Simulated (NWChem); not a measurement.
1-butanol (C$_{4}$H$_{10}$O); SMILES C(CCO)C

```xyz
15

C      0.3373    -2.5111     0.0000
C     -0.5080    -1.2329    -0.0016
C      0.3407     0.0444     0.0003
C     -0.4956     1.3176    -0.0006
O      0.3932     2.4296     0.0008
H      0.9856    -2.5576    -0.8835
H     -0.2934    -3.4075    -0.0010
H      0.9825    -2.5575     0.8858
H     -1.1708    -1.2334     0.8757
H     -1.1671    -1.2332    -0.8816
H      0.9959     0.0604     0.8815
H      0.9988     0.0610    -0.8788
H     -1.1521     1.3327     0.8863
H     -1.1498     1.3330    -0.8892
H     -0.1398     3.2388     0.0025
```
Atoms are numbered in this order, from 1.

Computed with NWChem. Geometry optimised at B3LYP/6-31G*; all other runs use it. Pople sets run with spherical d functions. Vzz has the sign of the potential's second derivative.

```
quantity                                                          level       value
--------------------------------------------------  -------------------  ----------
isotropic polarisability (bohr³) at 589 nm                 PBE0/6-31+G*  (withheld)
Vzz O5 (a.u.)                                          CAM-B3LYP/6-31G*      -1.908
vertical, lowest state with f > 0.02, singlet (eV)    PBE/def2-SVP, TDA        7.74
charge (e), Mulliken C1                             Hartree-Fock/6-31G*  (withheld)
dipole (D)                                                 B3LYP/6-31G*  (withheld)
highest harmonic frequency (cm⁻¹)                          B3LYP/6-31G*        3747
```

**Question.** Some entries are withheld; supply them.

**Answer.** 
- isotropic polarisability (bohr³) at 589 nm, value: 53.5
- charge (e), Mulliken C1, value: -0.49
- dipole (D), value: 1.52
